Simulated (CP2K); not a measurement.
# PM6 run of AlH3Br− (SMILES [H][Al-]([H])([H])[Br])

What is the vertical singlet–triplet gap of AlH3Br− at PM6? 

The results are computed with CP2K 2026.2.

### 1 The molecule

AlH3Br−: 5 atoms, total charge -1, spin state singlet. As SMILES, `[H][Al-]([H])([H])[Br]`. Geometry: a GFN2-xTB relaxation, a rough one for these elements and not checked as a minimum.

Bond lengths: Al1–Br2 2.303 Å, Al1–H3 1.605 Å, Al1–H4 1.603 Å, Al1–H5 1.605 Å. Angles: Br2–Al1–H3 107.0°, Br2–Al1–H4 106.7°, Br2–Al1–H5 106.9°, H3–Al1–H4 112.0°, H3–Al1–H5 111.9°, H4–Al1–H5 111.9°.

### 2 Energy and forces at PM6

The input, molecule.pdb:

```
HETATM    1 Al   MOL A   1       0.000   0.002  -0.181  1.00  0.00          AL
HETATM    2 Br   MOL A   1       0.011  -0.019   2.122  1.00  0.00          BR
HETATM    3 H    MOL A   1       1.532   0.011  -0.658  1.00  0.00           H
HETATM    4 H    MOL A   1      -0.775   1.332  -0.627  1.00  0.00           H
HETATM    5 H    MOL A   1      -0.767  -1.326  -0.655  1.00  0.00           H
END
```

The input, gas.inp:

```
&GLOBAL
  PROJECT_NAME gas
  RUN_TYPE ENERGY_FORCE
  PRINT_LEVEL MEDIUM
&END
&FORCE_EVAL
  METHOD QS
  &DFT
    CHARGE -1
    ! Quickstep
    &QS
      METHOD PM6
      EPS_DEFAULT 1.0E-10
      &SE
        &COULOMB
          CUTOFF [angstrom] 50
          RC_RANGE [angstrom] 0
        &END
        &EXCHANGE
          CUTOFF [angstrom] 50
          RC_RANGE [angstrom] 0
        &END
      &END
    &END
    ! cluster boundary conditions
    &POISSON
      PERIODIC NONE
      POISSON_SOLVER ANALYTIC
    &END
    &SCF
      SCF_GUESS ATOMIC
      EPS_SCF 1.0E-06
      MAX_SCF 100
      ADDED_MOS 2
      &DIAGONALIZATION
        ALGORITHM STANDARD
      &END
      &MIXING
        METHOD DIRECT_P_MIXING
        ALPHA 0.4
      &END
    &END
    &PRINT
      &MOMENTS
        PERIODIC F
        REFERENCE COM
        MAX_MOMENT 1
      &END
      &MO ON
        ENERGIES T
        OCCUPATION_NUMBERS T
        NDIGITS 6
        &EACH
          QS_SCF 0
        &END
        ADD_LAST NUMERIC
      &END
      &HIRSHFELD OFF
      &END
    &END
  &END
  ! structure
  &SUBSYS
    &CELL
      ABC 14.3 14.7 14.8
      PERIODIC NONE
    &END
    &TOPOLOGY
      COORD_FILE_NAME molecule.pdb
      COORD_FILE_FORMAT PDB
      CONN_FILE_FORMAT OFF
      &CENTER_COORDINATES
      &END
    &END
  &END
  ! extra output
  &PRINT
    &FORCES ON
    &END
  &END
&END
```

Started as:

```
$ OMP_NUM_THREADS=1 cp2k.psmp gas.inp > gas.out
```

Log, shortened:

```text
CP2K| version string:                                       CP2K version 2026.2
[...]
 GLOBAL| Method name                                                        CP2K
[...]
 GLOBAL| Run type                                                   ENERGY_FORCE
[...]
                             - Atoms:                                          5
[...]
                             - Spherical basis functions:                     21
[...]
 Number of electrons:                                                         14
[...]
     1 P_Mix/Diag. 0.40E+00    0.0     0.63247343        -7.4244621496 -7.42E+00
[...]
    16 DIIS/Diag.  0.24E-06    0.0     0.00000073       -11.7665355254 -4.18E-12
  *** SCF run converged in    16 steps ***
  Core-core repulsion energy [eV]:                            278.50657159360389
  Core Hamiltonian energy [eV]:                              -513.45440071498444
  Two-electron integral energy [eV]:                         -170.47177144162166
  Electronic energy [eV]:                                    -598.69028643579520
  Total energy [eV]:                                         -320.18371484219142
  Atomic reference energy [eV]:                               320.14844356859084
  Heat of formation [kcal/mol]:                                -0.81337495640172
[...]
 SE_DIPOLE| Moment [Debye]         -0.02261527       0.03338449      -4.04122386
 SE_DIPOLE| Derivative [a.u.]       0.00000000       0.00000000       0.00000000
 ENERGY| Total FORCE_EVAL ( QS ) energy [hartree]            -11.766535525353607
 FORCES| Atomic forces [hartree/bohr]
 FORCES|   Atom     x               y               z               |f|
 FORCES|      1 -9.65495653E-05 -4.09431279E-04 -4.15702270E-02   4.15723554E-02
 FORCES|      2  2.47978492E-04 -3.39832258E-04  3.19723719E-02   3.19751395E-02
 FORCES|      3 -6.23938562E-03 -4.30074395E-05  3.38124412E-03   7.09680169E-03
 FORCES|      4  2.82430732E-03 -4.76722033E-03  2.86889015E-03   6.23968207E-03
 FORCES|      5  3.26364936E-03  5.55949131E-03  3.34772083E-03   7.26406123E-03
 FORCES| Sum    -4.16333634E-17  4.51028104E-17  5.55111512E-17
 FORCES| Total atomic force                                       8.27592192E-17
[...]
```

Wall time 0.49 s (1 thread of Arm Neoverse N1, shared host); peak memory 0.14 GiB.

### 3 The triplet, same level

molecule.pdb is that of step 2.

The input, mol.inp:

```
&GLOBAL
 PROJECT_NAME mol
 RUN_TYPE ENERGY_FORCE
 PRINT_LEVEL MEDIUM
&END GLOBAL

&FORCE_EVAL
 METHOD QS
 &DFT
  CHARGE -1
  MULTIPLICITY 3
  SPIN_POLARIZED T
  &QS
   METHOD PM6
   EPS_DEFAULT 1.0E-10
   &SE
    &COULOMB
     CUTOFF [angstrom] 50
     RC_RANGE [angstrom] 0
    &END COULOMB
    &EXCHANGE
     CUTOFF [angstrom] 50
     RC_RANGE [angstrom] 0
    &END EXCHANGE
   &END SE
  &END QS
  &POISSON
   PERIODIC NONE
   POISSON_SOLVER ANALYTIC
  &END POISSON
  &SCF
   SCF_GUESS ATOMIC
   EPS_SCF 1.0E-06
   MAX_SCF 50
   &OT
    MINIMIZER DIIS
    PRECONDITIONER FULL_ALL
   &END OT
   &OUTER_SCF
    EPS_SCF 1.0E-06
    MAX_SCF 8
   &END OUTER_SCF
  &END SCF
  &PRINT
   &MOMENTS
    PERIODIC F
    REFERENCE COM
    MAX_MOMENT 1
   &END MOMENTS
   &MO_CUBES
    NLUMO 5
    NHOMO -1
    WRITE_CUBE F
   &END MO_CUBES
   &HIRSHFELD OFF
   &END HIRSHFELD
  &END PRINT
 &END DFT
 &SUBSYS
  &CELL
   ABC 14.3 14.7 14.8
   PERIODIC NONE
  &END CELL
  &TOPOLOGY
   COORD_FILE_NAME molecule.pdb
   COORD_FILE_FORMAT PDB
   CONN_FILE_FORMAT OFF
   &CENTER_COORDINATES
   &END CENTER_COORDINATES
  &END TOPOLOGY
 &END SUBSYS
 &PRINT
  &FORCES ON
  &END FORCES
 &END PRINT
&END FORCE_EVAL
```

Started as:

```
$ OMP_NUM_THREADS=1 cp2k.psmp -i mol.inp > mol.out 2>&1
```

Log, shortened:

```text
CP2K| version string:                                       CP2K version 2026.2
[...]
 GLOBAL| Method name                                                        CP2K
[...]
 GLOBAL| Run type                                                   ENERGY_FORCE
[...]
                             - Atoms:                                          5
[...]
                             - Spherical basis functions:                     21
[...]
 Number of electrons:                                                          8
[...]
     1 OT DIIS     0.15E+00    0.0     0.14873309        -9.4594579417 -9.46E+00
[...]
    27 OT DIIS     0.15E+00    0.0     0.00000079       -11.5319116290 -8.72E-09
  *** SCF run converged in    27 steps ***
  Core-core repulsion energy [eV]:                            278.50657159360389
  Core Hamiltonian energy [eV]:                              -498.15920543311142
  Two-electron integral energy [eV]:                         -188.29328019672928
  Electronic energy [eV]:                                    -592.30584553147605
  Total energy [eV]:                                         -313.79927393787221
  Atomic reference energy [eV]:                               320.14844356859084
  Heat of formation [kcal/mol]:                               146.41534156248775
[...]
 SE_DIPOLE| Moment [Debye]          0.33870856      -0.45132345      -6.46949401
 SE_DIPOLE| Derivative [a.u.]       0.00000000       0.00000000       0.00000000
 *** WARNING in qs_scf_post_se.F:140 :: Printing of MO cube files not ***
 *** implemented for Semi-Empirical method.                           ***
 ENERGY| Total FORCE_EVAL ( QS ) energy [hartree]            -11.531911631689963
 FORCES| Atomic forces [hartree/bohr]
 FORCES|   Atom     x               y               z               |f|
 FORCES|      1  1.87668104E-02 -2.66034385E-02 -6.84583751E-02   7.58055753E-02
 FORCES|      2 -2.54762865E-03  3.54412562E-03  8.09757682E-02   8.10933183E-02
 FORCES|      3 -4.14580329E-03  4.81143459E-03 -3.88430154E-03   7.44482278E-03
 FORCES|      4 -8.55543429E-03  1.31098946E-02 -4.56837664E-03   1.63075092E-02
 FORCES|      5 -3.51794412E-03  5.13798374E-03 -4.06471491E-03   7.43617611E-03
 FORCES| Sum     4.16333634E-17  1.38777878E-17 -2.77555756E-17
 FORCES| Total atomic force                                       5.19259273E-17
[...]
```

Run time: 3.9 s. Hardware: 1 thread of Arm Neoverse N1, shared host; peak memory 0.14 GiB.

### 4 What came out

At PM6:

| quantity | value |
| --- | --- |
| singlet: total energy | -11.76654 Eh |
| singlet: HOMO energy | -5.18 eV |
| singlet: LUMO energy | 7.27 eV |
| singlet: HOMO–LUMO gap | 12.45 eV |
| singlet: heat of formation at this unrelaxed shape | -0.8 kcal/mol |
| singlet: largest force on an atom | 2.138 eV/Å |
| triplet: total energy | -11.53191 Eh |
| triplet: heat of formation at this unrelaxed shape | 146.4 kcal/mol |
| triplet: largest force on an atom | 4.170 eV/Å |
| vertical energy of the triplet above the singlet | 6.384 eV |

**Reading.** At this shape the triplet lies 6.38 eV (147 kcal/mol) above the singlet. For an anion a state so high probably lies above electron detachment. The largest force (singlet) is 2.14 eV/Å: the shape isn't a stationary point for this species at this level.
